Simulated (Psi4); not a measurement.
# GaHClO (SMILES [O][GaH][Cl]): UMP2/pcseg-2 (density fitting, density fitting for correlation, sweep point 3)

Aim: the vertical electron affinity of GaHClO at UMP2/pcseg-2 (density fitting, density fitting for correlation, sweep point 3), from 2 runs. The job is set up through a Python script.

Program for the calculation: Psi4 1.11.

2 further runs of the same task are left out: 2 that didn't finish.

### Step 1. The structure to begin with

The species is GaHClO (4 atoms), meant as a doublet with charge 0. SMILES: `[O][GaH][Cl]`. The shape is that of a PBE0-D4/def2-TZVP optimisation.

Bond lengths: O1–Ga2 1.796 Å, Ga2–Cl3 2.128 Å, Ga2–H4 1.543 Å. Angles: O1–Ga2–Cl3 112.7°, O1–Ga2–H4 122.7°, Cl3–Ga2–H4 124.6°.

### Step 2. A single-point energy at UMP2/pcseg-2 (density fitting, density fitting for correlation, sweep point 3)

The input, job.py:

```python
import psi4

psi4.set_memory(1600000000)
psi4.set_num_threads(1)
psi4.core.set_output_file('run.log', False)

m = psi4.geometry("""
0 2
O     -1.739800    -0.117700    -0.212200
Ga     0.030900     0.144300    -0.061200
Cl     1.050700    -1.557300     0.708800
H      0.713700     1.470500    -0.455700
symmetry c1
""")

psi4.set_options({
    'reference': 'uhf',
    'puream': True,
    'scf_type': 'df',
    'num_frozen_docc': 15,
    'maxiter': 150,
})

e_tot = psi4.energy("mp2/pcseg-2", molecule=m)
print('E =', round(e_tot, 9))
```

The run is started by

```
$ python job.py
```

run.log:

```text
[...]
  Running in c1 symmetry.
[...]
  Nuclear repulsion =  240.936454910321658
[...]
  Multiplicity = 2
[...]
  Nalpha       = 29
  Nbeta        = 28
[...]
    Number of basis functions: 121
[...]
   @DF-UHF iter   1: -2456.80556654376687   -3.32368e+00   1.68284e-02 DIIS/ADIIS
[...]
   @DF-UHF iter  29: -2458.27719031528886   -5.41149e-11   8.65953e-09 DIIS
[...]
   @S^2 Observed:                7.594979178E-01
[...]
    Orbital Energies [Eh]
    ---------------------
    Alpha Occupied:
       1A   -378.729025     2A   -104.784928     3A    -48.115901
       4A    -42.445921     5A    -42.442948     6A    -42.441992
       7A    -20.608730     8A    -10.547464     9A     -8.016006
      10A     -8.014812    11A     -8.014741    12A     -6.427719
      13A     -4.526673    14A     -4.522146    15A     -4.519965
      16A     -1.353463    17A     -1.247994    18A     -1.242682
      19A     -1.239189    20A     -1.238757    21A     -1.219736
      22A     -1.078586    23A     -0.645490    24A     -0.637136
      25A     -0.546703    26A     -0.542061    27A     -0.498460
      28A     -0.475310    29A     -0.464095
    Alpha Virtual:
[...]
  @DF-UHF Final Energy: -2458.27719031528886
   => Energetics <=
    Nuclear Repulsion Energy =            240.9364549103216575
    One-Electron Energy =               -3906.2089537865213060
    Two-Electron Energy =                1206.9953085609106438
    Total Energy =                      -2458.2771903152888626
  UHF NO Occupations:
  HONO-2 :   27  A 1.9984856
  HONO-1 :   28  A 1.9979113
[...]
 Multipole Moments:
 ------------------------------------------------------------------------------------
     Multipole            Electronic (a.u.)      Nuclear  (a.u.)        Total (a.u.)
 ------------------------------------------------------------------------------------
 L = 1.  Multiply by 2.5417464519 to convert [e a0] to [Debye]
 Dipole X            :          0.3411620            0.1307370            0.4718990
 Dipole Y            :          1.3042037           -0.5616012            0.7426024
 Dipole Z            :         -0.4316864            0.2243643           -0.2073221
 Magnitude           :                                                    0.9039521
[...]
```

On the terminal:

```text
E = -2458.784246179
```

It took 13 s on 1 thread of AMD EPYC, shared host; peak memory 0.3 GiB.

### Step 3. The singlet anion, same level

The input, calc.py:

```python
import psi4

psi4.set_memory('1600 MB')
psi4.set_num_threads(1)
psi4.core.set_output_file('run.log', False)

geom = psi4.geometry("""
-1 1
O     -1.739800    -0.117700    -0.212200
Ga     0.030900     0.144300    -0.061200
Cl     1.050700    -1.557300     0.708800
H      0.713700     1.470500    -0.455700
symmetry c1
""")

psi4.set_options({
    'basis': 'pcseg-2',
    'reference': 'rhf',
    'puream': True,
    'scf_type': 'df',
    'num_frozen_docc': 15,
})

energy_value, wavefunction = psi4.energy("mp2", molecule=geom, return_wfn=True)
print(f'mp2 energy: {energy_value:.10f} Eh')
```

The run is started by

```
$ python calc.py
```

run.log:

```text
[...]
  Running in c1 symmetry.
[...]
  Nuclear repulsion =  240.936454910321658
[...]
  Multiplicity = 1
[...]
  Nalpha       = 29
  Nbeta        = 29
[...]
    Number of basis functions: 121
[...]
   @DF-RHF iter   1: -2457.06223268066697   -3.58035e+00   1.66079e-02 ADIIS/DIIS
[...]
   @DF-RHF iter  14: -2458.29338255899211   -8.64020e-12   4.38202e-09 DIIS
[...]
    Orbital Energies [Eh]
    ---------------------
    Doubly Occupied:
       1A   -378.480703     2A   -104.593944     3A    -47.867882
       4A    -42.198040     5A    -42.195078     6A    -42.193472
       7A    -20.237183     8A    -10.358117     9A     -7.826509
      10A     -7.825696    11A     -7.825597    12A     -6.179417
      13A     -4.278633    14A     -4.274625    15A     -4.269409
      16A     -1.006775    17A     -1.004667    18A     -0.994724
      19A     -0.991073    20A     -0.989387    21A     -0.899181
      22A     -0.876254    23A     -0.404081    24A     -0.316554
      25A     -0.297353    26A     -0.288358    27A     -0.192458
      28A     -0.159331    29A     -0.149651
[...]
  @DF-RHF Final Energy: -2458.29338255899211
   => Energetics <=
    Nuclear Repulsion Energy =            240.9364549103216575
    One-Electron Energy =               -3920.1113728194636678
    Two-Electron Energy =                1220.8815353501495338
    Total Energy =                      -2458.2933825589925618
[...]
 Multipole Moments:
 ------------------------------------------------------------------------------------
     Multipole            Electronic (a.u.)      Nuclear  (a.u.)        Total (a.u.)
 ------------------------------------------------------------------------------------
 L = 1.  Multiply by 2.5417464519 to convert [e a0] to [Debye]
 Dipole X            :          2.1893884            0.1307370            2.3201254
 Dipole Y            :          0.8400785           -0.5616012            0.2784772
 Dipole Z            :         -0.0021694            0.2243643            0.2221949
 Magnitude           :                                                    2.3473181
[...]
```

The script printed:

```text
mp2 energy: -2458.8963662894 Eh
```

It took 7.5 s on 1 thread of AMD EPYC, shared host; peak memory 0.29 GiB.

### Step 4. Summary of results

At UMP2/pcseg-2 (density fitting, density fitting for correlation, sweep point 3), 15 core orbitals frozen:

| quantity | value |
| --- | --- |
| doublet GaHClO: total energy | -2458.78425 Eh |
| doublet GaHClO: HOMO energy (Hartree–Fock orbitals) (highest over α and β) | -12.49 eV |
| doublet GaHClO: LUMO energy (Hartree–Fock orbitals) (lowest over α and β) | 1.11 eV |
| doublet GaHClO: correlation energy (15 core orbitals frozen) | -507.1 mEh |
| doublet GaHClO: ⟨S²⟩ of the reference determinant | 0.759 |
| singlet anion: total energy | -2458.89637 Eh |
| singlet anion: HOMO energy (Hartree–Fock orbitals) | -4.07 eV |
| singlet anion: LUMO energy (Hartree–Fock orbitals) | 6.14 eV |
| singlet anion: HOMO–LUMO gap (to an unbound level, set by the basis) | 10.21 eV |
| singlet anion: correlation energy (15 core orbitals frozen) | -603.0 mEh |
| vertical electron affinity (to the singlet anion) | 3.051 eV |

In words: At fixed nuclei the extra electron is bound by 3.05 eV (294 kJ/mol).
